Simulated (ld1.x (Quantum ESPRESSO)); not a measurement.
# Pseudopotential generation for thallium: TM, PBE

Aim: build the potential from the settings below, then test how well it stands in for the atom: other configurations, scattering, ghost states and the plane-wave cutoff that it needs.

The numbers are computed with ld1.x (Quantum ESPRESSO) 7.5 (PBE, scalar-relativistic, spin-unpolarised reference atom).

## 1. Settings

The settings as typed:

| Quantity | Value |
| --- | --- |
| element | thallium (Tl, Z = 81) |
| type | norm-conserving Troullier–Martins (Kleinman–Bylander form) |
| frozen core | [Xe] 4f14 5d10 |
| valence charge | 3 |
| reference configuration | 6s2 6p1 |
| partial waves | 6s (bound): rc 2.10 bohr; 6p (bound): rc 2.05 bohr; 6d channel at 0.05 Ry: rc 2.35 bohr |
| local potential | all-electron potential smoothed inside 2.20 bohr (lloc = -1) |
| core correction | a·sin(br)/r model core, default radius (core density twice the valence density) |

The outer shells as boxes (Hund's rule for the drawing; the calculation is spin-unpolarised):

```
[Xe] core
4f [↑↓][↑↓][↑↓][↑↓][↑↓][↑↓][↑↓]
5d [↑↓][↑↓][↑↓][↑↓][↑↓]
6s [↑↓]
6p [↑ ][  ][  ]
```

An earlier all-electron run gives the scale for the radii.

All-electron outer shells of the reference configuration (PBE, scalar-relativistic, ld1.x):

| shell | level (eV) | outermost node (bohr) | outermost maximum (bohr) |
| --- | --- | --- | --- |
| 5p | -76.10 | 0.50 | 0.91 |
| 5d | -15.49 | 0.53 | 1.11 |
| 6s | -9.55 | 1.04 | 2.08 |
| 6p | -2.37 | 1.23 | 2.91 |

## 2. Generation

Contents of Tl.in:

```
 &input
   title='Tl', zed=81., rel=1, dft='PBE', iswitch=3,
   config='[Xe] 4f14 5d10 6s2 6p1 6d-2',
   nld=3, rlderiv=2.55, eminld=-3.0, emaxld=5.0, deld=0.02
 /
 &inputp
   pseudotype=2, tm=.true., lloc=-1, rcloc=2.20,
   nlcc=.true.,
   file_pseudopw='Tl.UPF', file_wfcaegen='ae.wfc', file_wfcncgen='nc.wfc', file_beta='beta', file_chi='chi'
 /
3
6S  1  0   2.00   0.00  2.10  2.10  0.0
6P  2  1   1.00   0.00  2.05  2.05  0.0
6D  3  2  -2.00   0.05  2.35  2.35  0.0
 &test
   configts(1)='6s2 6p1'
 /
```

On the command line:

```console
ld1.x < Tl.in > Tl.out
```

The output, Tl.out (without the banner and most projector matrices):

```text
     Program LD1 v.7.5
     --------------------------- All-electron run ----------------------------

     Tl
     scalar relativistic calculation

     atomic number is 81.00
     dft =PBE   lsd =0 sic =0 latt =0  beta=0.20 tr2=1.0E-14
     Exchange-correlation= PBE
                           (   1   4   3   4   0   0   0)
     mesh =1281 r(mesh) = 100.03807 a.u. xmin = -7.00 dx = 0.01250
     1 Ry =  13.60569312 eV, c = 137.03599908

     n l     nl                  e(Ry)          e(Ha)          e(eV)
     1 0     1S 1( 2.00)     -6294.3326     -3147.1663    -85638.7575
     2 0     2S 1( 2.00)     -1120.6766      -560.3383    -15247.5817
     2 1     2P 1( 6.00)      -963.6756      -481.8378    -13111.4741
     3 0     3S 1( 2.00)      -267.4966      -133.7483     -3639.4772
     3 1     3P 1( 6.00)      -222.3208      -111.1604     -3024.8283
     4 0     4S 1( 2.00)       -59.7044       -29.8522      -812.3193
     4 1     4P 1( 6.00)       -44.9000       -22.4500      -610.8951
     3 2     3D 1(10.00)      -175.5770       -87.7885     -2388.8473
     5 0     5S 1( 2.00)        -9.6283        -4.8142      -131.0001
     5 1     5P 1( 6.00)        -5.5930        -2.7965       -76.0966
     4 2     4D 1(10.00)       -27.5636       -13.7818      -375.0225
     4 3     4F 1(14.00)        -8.3807        -4.1904      -114.0254
     5 2     5D 1(10.00)        -1.1382        -0.5691       -15.4857
     6 0     6S 1( 2.00)        -0.7016        -0.3508        -9.5458
     6 1     6P 1( 1.00)        -0.1742        -0.0871        -2.3703

     final scf error:  7.8E-15 reached in  26 iterations

     Etot =  -40491.900530 Ry,  -20245.950265 Ha, -550920.372580 eV

     Ekin =   45624.297902 Ry,   22812.148951 Ha,  620750.196201 eV
     Encl = -101000.877865 Ry,  -50500.438932 Ha,-1374186.949381 eV
     Eh   =   15641.308833 Ry,    7820.654417 Ha,  212810.848030 eV
     Exc  =    -756.629401 Ry,    -378.314700 Ha,  -10294.467431 eV

     normalization and overlap integrals

     s(1S/1S) =  1.000000  <r> =   0.0163  <r2> =    0.0004  r(max) =   0.0100
     s(2S/2S) =  1.000000  <r> =   0.0687  <r2> =    0.0056  r(max) =   0.0582
     s(2P/2P) =  1.000000  <r> =   0.0623  <r2> =    0.0048  r(max) =   0.0482
     s(3S/3S) =  1.000000  <r> =   0.1775  <r2> =    0.0361  r(max) =   0.1642
     s(3P/3P) =  1.000000  <r> =   0.1793  <r2> =    0.0373  r(max) =   0.1642
     s(4S/4S) =  1.000000  <r> =   0.3916  <r2> =    0.1730  r(max) =   0.3699
     s(4P/4P) =  1.000000  <r> =   0.4176  <r2> =    0.1981  r(max) =   0.3889
     s(3D/3D) =  1.000000  <r> =   0.1624  <r2> =    0.0309  r(max) =   0.1327
     s(5S/5S) =  1.000000  <r> =   0.8770  <r2> =    0.8622  r(max) =   0.8030
     s(5P/5P) =  1.000000  <r> =   1.0076  <r2> =    1.1466  r(max) =   0.9099
     s(4D/4D) =  1.000000  <r> =   0.4398  <r2> =    0.2233  r(max) =   0.3938
     s(4F/4F) =  1.000000  <r> =   0.4677  <r2> =    0.2629  r(max) =   0.3563
     s(5D/5D) =  1.000000  <r> =   1.3903  <r2> =    2.2762  r(max) =   1.1113
     s(6S/6S) =  1.000000  <r> =   2.4783  <r2> =    7.0215  r(max) =   2.0762
     s(6P/6P) =  1.000000  <r> =   3.8559  <r2> =   17.6756  r(max) =   2.9097

     ------------------------ End of All-electron run ------------------------

     --------------------- Generating NC pseudopotential ---------------------

      Generating local potential from pseudized AE potential:
      Matching radius rcloc =   2.2000

      Local pseudo, rcloc= 2.183 Estimated cut-off energy=     5.28 Ry

      Computing core charge for nlcc:

       r > 2.10 : true rho core
       r < 2.10 : rho core = a sin(br)/r    a=   2.55  b=   1.27

      Integrated core pseudo-charge :   5.58

      Wfc   6S  rcut= 2.076  Using Troullier-Martins method

      Wfc   6P  rcut= 2.025  Using Troullier-Martins method

      Wfc   6D  rcut= 2.353  Using Troullier-Martins method

     ------------------- End of pseudopotential generation -------------------

     [... the all-electron block is printed once more ...]


     Computing logarithmic derivative in   2.55185
     Computing logarithmic derivative in   2.55185
     Computing the partial wave expansion
     R is outside the sphere for l=    0 j= 0.00
     R is outside the sphere for l=    1 j= 0.00
     R is outside the sphere for l=    2 j= 0.00

     ---------------------- Testing the pseudopotential ----------------------

     Tl
     scalar relativistic calculation

     atomic number is 81.00   valence charge is  3.00
     dft =PBE   lsd =0 sic =0 latt =0  beta=0.20 tr2=1.0E-14
     mesh =1281 r(mesh) = 100.03807 xmin = -7.00 dx = 0.01250

     n l     nl             e AE (Ry)        e PS (Ry)    De AE-PS (Ry)
     1 0     6S   1( 2.00)       -0.70160       -0.70161        0.00000
     2 1     6P   1( 1.00)       -0.17421       -0.17421       -0.00000

     eps = 8.9E-17  iter =  4

     Etot =  -40491.900530 Ry,  -20245.950265 Ha, -550920.372580 eV
     Etotps =    -8.662535 Ry,      -4.331268 Ha,    -117.859794 eV

     Ekin =       1.370207 Ry,       0.685103 Ha,      18.642612 eV
     Encl =      -7.859750 Ry,      -3.929875 Ha,    -106.937345 eV
     Ehrt =       2.805502 Ry,       1.402751 Ha,      38.170799 eV
     Ecxc =      -6.289727 Ry,      -3.144864 Ha,     -85.576097 eV
     (Ecc =      -4.442081 Ry,      -2.221041 Ha,     -60.437591 eV)
     Epseu=       1.311233 Ry,       0.655617 Ha,      17.840237 eV

     ---------------------- End of pseudopotential test ----------------------
```

Wall time 1.7 s (1 thread of Neoverse-V1, shared host). (Generation and the later configuration tests together.)

Partial waves on a coarse radial grid (AE all-electron, PS pseudo):

```csv
r (bohr),6s AE,6s PS,6p AE,6p PS
0.118,-0.1515,0.0131,-0.0927,0.0045
0.235,0.1241,0.0271,0.0611,0.0172
0.353,0.1948,0.0436,0.1330,0.0362
0.470,-0.0582,0.0637,0.0165,0.0585
0.588,-0.2826,0.0892,-0.1244,0.0812
0.705,-0.3529,0.1215,-0.2071,0.1016
0.822,-0.2917,0.1625,-0.2231,0.1190
0.940,-0.1515,0.2139,-0.1876,0.1338
1.058,0.0192,0.2758,-0.1204,0.1478
1.175,0.1870,0.3465,-0.0388,0.1633
1.292,0.3366,0.4231,0.0466,0.1831
1.410,0.4617,0.5013,0.1298,0.2099
1.528,0.5593,0.5739,0.2062,0.2450
1.645,0.6307,0.6347,0.2736,0.2877
1.763,0.6801,0.6807,0.3327,0.3357
1.880,0.7099,0.7100,0.3824,0.3826
1.998,0.7243,0.7243,0.4243,0.4243
2.115,0.7258,0.7258,0.4583,0.4583
2.232,0.7175,0.7175,0.4856,0.4856
2.350,0.7014,0.7014,0.5071,0.5071
2.468,0.6795,0.6795,0.5231,0.5231
2.585,0.6535,0.6535,0.5345,0.5345
2.702,0.6248,0.6248,0.5418,0.5418
2.820,0.5939,0.5939,0.5457,0.5457
2.938,0.5620,0.5620,0.5466,0.5466
3.055,0.5300,0.5300,0.5449,0.5449
```

[end of part 1 of 2]
